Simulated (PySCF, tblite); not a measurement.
**C6H11AlOS: geometry, infrared bands and NMR shifts**

Wanted: the infrared bands and NMR shifts of C6H11AlOS (`S=C1[CH2][AlH2-][O+]2CCC[C@H]12`), by calculation.

Computed with tblite 0.8.0 and PySCF 2.14.0, with density-fitted response routines of our own, on a single molecule in the gas phase. Atoms are numbered from 0 throughout.

## (1) The starting structure

20 atoms, charge 0, multiplicity 1; geometry from: force field or distance geometry start.

Bonds of the start (Å): S0–C1 1.43, C1–C2 1.50, C2–Al3 2.02, Al3–O4 1.84, O4–C5 1.38, C5–C6 1.54, C6–C7 1.53, C7–C8 1.49, C8–C1 1.46, C8–O4 1.40, C2–H9 1.11, C2–H10 1.12, Al3–H11 1.57, Al3–H12 1.60, C5–H13 1.10, C5–H14 1.10, C6–H15 1.09, C6–H16 1.10, C7–H17 1.12, C7–H18 1.10, C8–H19 1.10.

## (2) Relaxing the molecule with GFN2-xTB

The job: settings as JSON, then the geometry in Å.

```
{"job": {"kind": "relax", "xc": "GFN2-xTB", "basis": "xTB"}, "charge": 0, "multiplicity": 1}
S     -0.894400    -2.683100    -1.075600
C     -0.979500    -1.434300    -0.378300
C     -2.270600    -0.791000     0.044700
Al    -1.675700     1.122700    -0.173700
O      0.047700     0.637400    -0.617600
C      1.008000     1.344000     0.080700
C      2.172300     0.343200     0.146900
C      1.493700    -0.991200    -0.164200
C      0.089400    -0.567200     0.095900
H     -2.538000    -1.017900     1.101200
H     -3.101500    -1.019600    -0.669800
H     -2.441100     1.866500    -1.321800
H     -1.697700     1.893500     1.228800
H      0.589800     1.517200     1.085300
H      1.310000     2.271500    -0.428300
H      2.952400     0.554000    -0.581400
H      2.520800     0.319200     1.189900
H      1.662800    -1.254200    -1.243400
H      1.807800    -1.795500     0.522200
H     -0.061100    -0.304300     1.155600
```

Run with:

```bash
$ OMP_NUM_THREADS=1 python probes_run.py task.json out
```

One launch serves the whole session: the jobs run in the order shown.

Log:

```text
step      E/eV     max force
  0    -728.28078   14.023
  1    -728.98073    8.090
  2    -729.62010    4.038
  3    -729.92355    2.156
  4    -730.01591    0.733
  5    -730.15282    0.824
  6    -730.24661    1.013
  7    -730.30301    0.761
  8    -730.36107    0.521
  9    -730.40799    0.699
 10    -730.45017    0.761
 11    -730.48880    0.511
 12    -730.52699    0.432
 13    -730.56226    0.575
 14    -730.58877    0.577
 15    -730.60913    0.371
 16    -730.63052    0.401
 17    -730.65837    0.485
 18    -730.69240    0.500
 19    -730.72254    0.382
 20    -730.74489    0.290
 21    -730.76683    0.337
 22    -730.78824    0.400
 23    -730.80828    0.421
 24    -730.82461    0.281
 25    -730.83566    0.372
 26    -730.84489    0.286
 27    -730.85174    0.187
 28    -730.85906    0.156
 29    -730.86313    0.168
 30    -730.86930    0.178
 31    -730.87467    0.168
 32    -730.88060    0.164
 33    -730.88560    0.138
 34    -730.89006    0.148
 35    -730.89364    0.123
 36    -730.89639    0.112
 37    -730.89857    0.104
 38    -730.90040    0.091
 39    -730.90190    0.083
 40    -730.90308    0.072
 41    -730.90409    0.087
 42    -730.90516    0.088
 43    -730.90646    0.082
 44    -730.90788    0.111
 45    -730.90925    0.089
 46    -730.91054    0.128
 47    -730.91192    0.131
 48    -730.91343    0.092
 49    -730.91493    0.086
 50    -730.91628    0.080
 51    -730.91763    0.091
 52    -730.91906    0.083
 53    -730.92041    0.079
 54    -730.92150    0.077
 55    -730.92246    0.075
 56    -730.92361    0.087
 57    -730.92523    0.108
 58    -730.92717    0.122
 59    -730.92898    0.113
 60    -730.93028    0.063
 61    -730.93121    0.081
 62    -730.93213    0.068
 63    -730.93320    0.069
 64    -730.93423    0.071
 65    -730.93506    0.053
 66    -730.93567    0.054
 67    -730.93624    0.055
 68    -730.93684    0.059
 69    -730.93750    0.051
 70    -730.93820    0.052
 71    -730.93894    0.050
 72    -730.93967    0.056
 73    -730.94035    0.059
 74    -730.94098    0.053
 75    -730.94161    0.056
 76    -730.94223    0.068
 77    -730.94276    0.058
 78    -730.94318    0.047
 79    -730.94353    0.040
 80    -730.94385    0.043
 81    -730.94411    0.039
 82    -730.94428    0.033
 83    -730.94443    0.029
 84    -730.94460    0.036
 85    -730.94479    0.041
 86    -730.94496    0.031
 87    -730.94509    0.025
 88    -730.94520    0.022
 89    -730.94535    0.031
 90    -730.94552    0.031
 91    -730.94568    0.028
 92    -730.94587    0.027
 93    -730.94612    0.035
 94    -730.94651    0.046
 95    -730.94702    0.046
 96    -730.94756    0.056
 97    -730.94806    0.053
 98    -730.94862    0.052
 99    -730.94932    0.064
100    -730.95010    0.053
101    -730.95086    0.071
102    -730.95163    0.067
103    -730.95250    0.068
104    -730.95333    0.059
105    -730.95390    0.063
106    -730.95436    0.078
107    -730.95492    0.055
108    -730.95593    0.066
109    -730.95689    0.062
110    -730.95775    0.070
111    -730.95821    0.042
112    -730.95860    0.038
113    -730.95920    0.044
114    -730.95956    0.036
115    -730.95991    0.043
116    -730.96021    0.037
117    -730.96053    0.031
118    -730.96075    0.033
119    -730.96083    0.043
120    -730.96102    0.026
121    -730.96117    0.025
122    -730.96146    0.033
123    -730.96168    0.038
124    -730.96200    0.045
125    -730.96229    0.045
126    -730.96242    0.044
127    -730.96253    0.046
128    -730.96267    0.029
129    -730.96276    0.022
130    -730.96313    0.032
131    -730.96335    0.041
132    -730.96370    0.055
133    -730.96412    0.057
134    -730.96444    0.055
135    -730.96480    0.043
136    -730.96512    0.047
137    -730.96560    0.060
138    -730.96605    0.055
139    -730.96666    0.058
140    -730.96754    0.079
141    -730.96838    0.068
142    -730.96729    0.207
143    -730.96942    0.064
144    -730.96997    0.051
145    -730.96645    0.329
146    -730.97102    0.036
147    -730.97142    0.040
148    -730.97154    0.129
149    -730.97206    0.030
150    -730.97223    0.032
151    -730.97286    0.055
152    -730.97314    0.039
153    -730.97345    0.037
154    -730.97367    0.028
155    -730.97396    0.035
156    -730.97417    0.045
157    -730.97443    0.060
158    -730.97477    0.069
159    -730.97526    0.076
160    -730.97586    0.055
161    -730.97638    0.072
162    -730.97557    0.167
163    -730.97701    0.054
164    -730.97724    0.041
165    -730.97772    0.028
166    -730.97813    0.043
167    -730.97843    0.034
168    -730.97864    0.047
169    -730.97881    0.045
170    -730.97912    0.050
171    -730.97980    0.069
172    -730.98090    0.076
173    -730.98227    0.137
174    -730.98355    0.143
175    -730.98505    0.144
176    -730.98640    0.098
177    -730.98511    0.219
178    -730.98817    0.066
179    -730.98894    0.050
180    -730.99050    0.106
181    -730.99106    0.066
182    -730.99156    0.050
183    -730.99289    0.042
184    -730.99331    0.040
185    -730.99375    0.035
186    -730.99403    0.032
187    -730.99414    0.022
188    -730.99421    0.016
189    -730.99425    0.014
190    -730.99429    0.012
191    -730.99432    0.012
192    -730.99435    0.012
193    -730.99438    0.011
194    -730.99440    0.009
```

Step by step: (not every step is listed)

```tsv
step	energy from step 0 (eV)	largest force (eV/Å)
0	0.0000	14.0226
1	-0.6999	8.0900
2	-1.3393	4.0381
3	-1.6428	2.1558
4	-1.7351	0.7328
5	-1.8720	0.8242
6	-1.9658	1.0126
7	-2.0222	0.7608
8	-2.0803	0.5210
26	-2.5641	0.2863
44	-2.6271	0.1113
62	-2.6513	0.0679
80	-2.6631	0.0429
98	-2.6678	0.0524
116	-2.6794	0.0372
134	-2.6837	0.0550
152	-2.6924	0.0386
170	-2.6983	0.0497
188	-2.7134	0.0156
189	-2.7135	0.0139
190	-2.7135	0.0119
191	-2.7135	0.0117
192	-2.7136	0.0116
193	-2.7136	0.0115
194	-2.7136	0.0088
```

Close pairs (by a distance rule), those that changed most:

```tsv
bond	before (Å)	after (Å)	change (Å)
S0–C1	1.433	1.638	+0.205
C2–Al3	2.016	2.093	+0.078
C1–C8	1.456	1.521	+0.065
C1–C2	1.503	1.441	-0.063
Al3–H12	1.601	1.548	-0.052
O4–C8	1.401	1.445	+0.044
C7–C8	1.490	1.533	+0.043
O4–C5	1.382	1.418	+0.036
```

The next job starts from the end point, and lists it.

## (3) Vibrational analysis with GFN2-xTB

The job: settings as JSON, then the geometry in Å.

```
{"job": {"kind": "ir", "xc": "GFN2-xTB", "basis": "xTB"}, "charge": 0, "multiplicity": 1}
S     -0.658752    -2.457950    -1.530902
C     -1.034040    -1.369095    -0.366667
C     -2.325643    -0.760340    -0.175002
Al    -1.733253     1.237028    -0.380397
O     -0.190207     0.648867     0.494080
C      1.062700     1.310138     0.555915
C      1.961161     0.429279    -0.301126
C      1.496184    -0.975805     0.092799
C      0.040720    -0.777076     0.531570
H     -2.617713    -0.719453     0.885776
H     -3.106793    -1.243308    -0.759677
H     -1.220385     1.761183    -1.750368
H     -2.304419     2.219572     0.671045
H      1.408921     1.352141     1.596016
H      0.923082     2.320844     0.169330
H      1.747392     0.616336    -1.354177
H      3.019295     0.591179    -0.113945
H      1.543182    -1.673994    -0.743154
H      2.093956    -1.370852     0.913082
H     -0.110535    -1.128015     1.562764
```

Log:

```text
mode    cm-1     km/mol
  1      38.3      0.77
  2      57.3      2.73
  3      85.4      1.83
  4     220.9      0.35
  5     262.5      6.44
  6     278.4      5.46
  7     317.3      7.95
  8     333.4      9.19
  9     346.7     13.22
 10     423.9     13.41
 11     442.8     14.18
 12     489.3     16.92
 13     545.9     27.36
 14     583.4    108.63
 15     609.6     15.58
 16     630.1    430.23
 17     682.0     17.85
 18     748.8     11.82
 19     768.4    408.86
 20     868.9      8.24
 21     897.7     40.78
 22     929.5     86.00
 23     948.2     36.13
 24     982.7     40.37
 25     993.9    181.75
 26    1025.2     31.93
 27    1064.6     55.81
 28    1077.9     17.42
 29    1105.1      2.30
 30    1154.0     22.04
 31    1162.6      8.00
 32    1189.7     22.21
 33    1204.5      9.83
 34    1242.3     47.50
 35    1247.1     66.40
 36    1279.6     20.93
 37    1298.2      3.56
 38    1304.0     34.87
 39    1310.0     45.21
 40    1422.5     25.07
 41    1457.2      2.58
 42    1462.7      3.40
 43    1477.0      8.50
 44    1747.9    256.05
 45    1775.1    397.40
 46    2834.5     24.63
 47    2871.1     26.54
 48    2919.0     30.78
 49    2985.5     10.99
 50    2992.1      5.61
 51    3001.0     15.04
 52    3001.9      3.02
 53    3012.2     35.50
 54    3042.2     22.54
```

Which atoms move in the most intense modes:

```tsv
cm⁻¹	km/mol	atoms
583	108.6	H9 23 %, H10 19 %, H11 18 %, H12 13 %
630	430.2	H11 32 %, H12 19 %, Al3 12 %, C2 11 %
768	408.9	H11 44 %, H12 44 %
930	86.0	H9 28 %
994	181.8	H10 28 %, C2 14 %
1247	66.4	C1 26 %, C8 24 %, H19 16 %
1748	256.1	H11 97 %
1775	397.4	H12 97 %
```

## (4) Shielding tensors: PBE0/pcSseg-1

Settings changed since step 3:

```diff
@@ -1,2 +1,2 @@
-{"job": {"kind": "ir", "xc": "GFN2-xTB", "basis": "xTB"}, "charge": 0, "multiplicity": 1}
+{"job": {"kind": "nmr", "xc": "PBE0", "basis": "pcSseg-1"}, "charge": 0, "multiplicity": 1}
 S     -0.658752    -2.457950    -1.530902
```

Method: GIAO PBE0/pcSseg-1 NMR shielding, non-relativistic, gas phase.

Log:

```text
coarse grid: 17672 points
cycle   1  E = -950.2721288423  dE =  1.304e+00  |g| = 5.590e-01  |ddm| = 4.174e+00
cycle   2  E = -950.2204702284  dE =  5.166e-02  |g| = 7.527e-01  |ddm| = 1.317e+00
cycle   3  E = -950.3410680004  dE = -1.206e-01  |g| = 1.549e-01  |ddm| = 9.051e-01
cycle   4  E = -950.3463265856  dE = -5.259e-03  |g| = 6.693e-02  |ddm| = 2.528e-01
cycle   5  E = -950.3474701891  dE = -1.144e-03  |g| = 1.769e-02  |ddm| = 9.803e-02
cycle   6  E = -950.3475373596  dE = -6.717e-05  |g| = 5.078e-03  |ddm| = 2.404e-02
cycle   7  E = -950.3475427897  dE = -5.430e-06  |g| = 8.947e-04  |ddm| = 6.058e-03
final grid: 161184 points
cycle   8  E = -950.4139643589  dE = -3.562e-05  |g| = 1.353e-02  |ddm| = 4.022e-02
cycle   9  E = -950.4138923318  dE =  7.203e-05  |g| = 2.191e-02  |ddm| = 3.204e-02
cycle  10  E = -950.4140014798  dE = -1.091e-04  |g| = 3.056e-03  |ddm| = 2.482e-02
cycle  11  E = -950.4140039858  dE = -2.506e-06  |g| = 4.462e-04  |ddm| = 4.058e-03
cycle  12  E = -950.4140040181  dE = -3.234e-08  |g| = 1.793e-04  |ddm| = 4.984e-04
cycle  13  E = -950.4140040247  dE = -6.557e-09  |g| = 4.230e-05  |ddm| = 2.149e-04
cycle  14  E = -950.4140040252  dE = -4.818e-10  |g| = 9.325e-06  |ddm| = 7.704e-05
converged SCF energy = -950.4140040252

GIAO shielding tensors (ppm)
atom      isotropic    diamagn.    paramagn.     s11        s22        s33       span
  0 S     -200.678    1057.669   -1258.347  -1076.602   -167.370    641.938   1718.540
  1 C      -63.048     261.929    -324.977   -237.176    -84.266    132.299    369.475
  2 C      125.710     254.211    -128.502     59.557    144.085    173.488    113.931
  3 Al     406.878     795.169    -388.291    362.591    404.489    453.554     90.963
  4 O      267.355     404.568    -137.213    170.751    313.221    318.093    147.342
  5 C      112.063     244.414    -132.351     66.100    106.332    163.757     97.657
  6 C      158.941     250.711     -91.770    134.237    168.296    174.290     40.054
  7 C      155.756     250.289     -94.533    127.556    164.594    175.118     47.562
  8 C       95.075     247.847    -152.772     51.673     98.250    135.303     83.630
  9 H       27.717      30.554      -2.838     24.582     25.434     33.134      8.552
 10 H       27.371      30.420      -3.049     23.593     26.333     32.186      8.593
 11 H       27.811      30.050      -2.238     24.418     26.268     32.749      8.331
 12 H       27.314      29.855      -2.541     23.934     25.306     32.703      8.769
 13 H       27.870      29.582      -1.712     22.275     26.339     34.996     12.721
 14 H       27.392      29.254      -1.863     22.357     26.577     33.241     10.884
 15 H       29.803      30.801      -0.998     26.006     27.416     35.986      9.980
 16 H       29.980      29.080       0.899     25.052     26.823     38.063     13.011
 17 H       27.375      30.655      -3.280     21.301     25.562     35.263     13.961
 18 H       29.791      30.882      -1.091     25.289     26.953     37.130     11.842
 19 H       26.743      31.539      -4.796     22.006     26.962     31.262      9.255
```

Wall time 72 s (1 thread of Arm Neoverse V1, shared host); peak memory 1 GiB.

Shifts follow as δ = σ(reference) − σ, with reference shieldings (ppm) from runs at the same level and on the same kind of geometry: 1H TMS 31.72, 13C TMS 186.9, 17O H2O 336.1, 33S CS2 504, 27Al AlH4- 490.0. The references are single molecules in the gas phase, so shifts against H2O, NH3, PH3, H3PO4 or CFCl3 are not on the usual liquid scales and can be off by tens of ppm. Shifts against hydride references such as AlH4− lie on their own scale.

```tsv
atoms	environment	σ (ppm)	δ (ppm)
C1	thiocarbonyl carbon	-63.0	250.0
C8	sp3 CH bonded to O	95.1	91.8
C5	sp3 CH2 bonded to O	112.1	74.9
C2	sp3 CH2 bonded to Al	125.7	61.2
C7	sp3 CH2 in a ring	155.8	31.2
C6	sp3 CH2 in a ring	158.9	28.0
H19	hydrogen on an sp3 CH bonded to O	26.74	4.97
H12	hydrogen on an aluminium bonded to C, O, in a 5-membered ring	27.31	4.40
H10	hydrogen on an sp3 CH2 bonded to Al	27.37	4.35
H17	hydrogen on an sp3 CH2 in a ring	27.38	4.34
H14	hydrogen on an sp3 CH2 bonded to O	27.39	4.33
H9	hydrogen on an sp3 CH2 bonded to Al	27.72	4.00
H11	hydrogen on an aluminium bonded to C, O, in a 5-membered ring	27.81	3.91
H13	hydrogen on an sp3 CH2 bonded to O	27.87	3.85
H18	hydrogen on an sp3 CH2 in a ring	29.79	1.93
H15	hydrogen on an sp3 CH2 in a ring	29.80	1.91
H16	hydrogen on an sp3 CH2 in a ring	29.98	1.74
S0	thione sulfur	-201	704
Al3	aluminium bonded to C, O, 2 H, in a 5-membered ring	406.9	83.1
O4	donor oxygen of a Lewis adduct	267.4	68.7
```

Charges from the same density, by scheme (e):

```tsv
atoms	Mulliken	IAO	Hirshfeld	ESP fit
S0	-0.10	-0.15	-0.14	-0.23
C1	-0.34	-0.04	0.03	-0.01
C2	-0.41	-0.58	-0.20	-0.40
Al3	0.85	0.71	0.37	0.73
O4	-0.67	-0.34	-0.05	-0.25
C5	0.09	-0.06	0.03	-0.07
C6	-0.24	-0.27	-0.07	-0.06
C7	-0.20	-0.28	-0.08	-0.03
C8	0.18	0.06	0.06	0.15
```

Mayer bond orders: S0–C1 1.79, C1–C2 1.16, C2–Al3 0.60, Al3–O4 0.33, O4–C5 0.80, C5–C6 1.04, C6–C7 1.03, C7–C8 1.05, C8–C1 0.91, C8–O4 0.75.

Ring of atoms C1, C2, Al3, O4, C8: NICS(0) -3.9, NICS(1) -2.8, NICS(1)zz 1.1 ppm (means of both faces; NICS(1) differs between them: -5.3 and -0.3).

The two faces differ (NICS(1)zz 3.8 and -1.6 ppm).

Ring of atoms O4, C5, C6, C7, C8: NICS(0) -9.0, NICS(1) -4.2, NICS(1)zz -4.9 ppm (means of both faces).

## (5) Results

| quantity | value |
| --- | --- |
| strongest single infrared mode (GFN2-xTB) | 630 cm⁻¹, 430 km/mol |
| zero-point energy (GFN2-xTB) | 94.6 kcal/mol |
| 13C shifts against TMS (PBE0/pcSseg-1) | 250.0, 91.8, 74.9, 61.2, 31.2, 28.0 ppm |
| 1H shifts against TMS (PBE0/pcSseg-1) | 4.97, 4.40, 4.35, 4.34, 4.33, 4.00, 3.91, 3.85, 1.93, 1.91, 1.74 ppm |
| 33S shifts against CS2 (PBE0/pcSseg-1) | 704 ppm |
| 27Al shifts against AlH4- (PBE0/pcSseg-1) | 83.1 ppm |
| 17O shifts against H2O (PBE0/pcSseg-1) | 68.7 ppm |

What this shows: Over 194 steps the energy fell by 2.714 eV; of the close pairs, S0–C1 changed most, 1.433 to 1.638 Å. No mode is imaginary among the 54: a minimum at this level. The strongest single mode, at 630 cm⁻¹, is carried by H11, H12, Al3, C2. Unscaled tight-binding wavenumbers are off by several per cent, some by more. Its intensities can rank the bands wrongly. The most deshielded carbon is C1 (thiocarbonyl carbon), at 250.0 ppm: low-lying n→π* states of the double bond to the heteroatom give a large paramagnetic term (-325 ppm). The most deshielded hydrogen is H19 (hydrogen on an sp3 CH bonded to O), at 4.97 ppm: its carbon carries O, an electronegative neighbour. At PBE0/pcSseg-1: Shielding is most anisotropic at S0 (span 1719 ppm, paramagnetic term -1258 ppm).
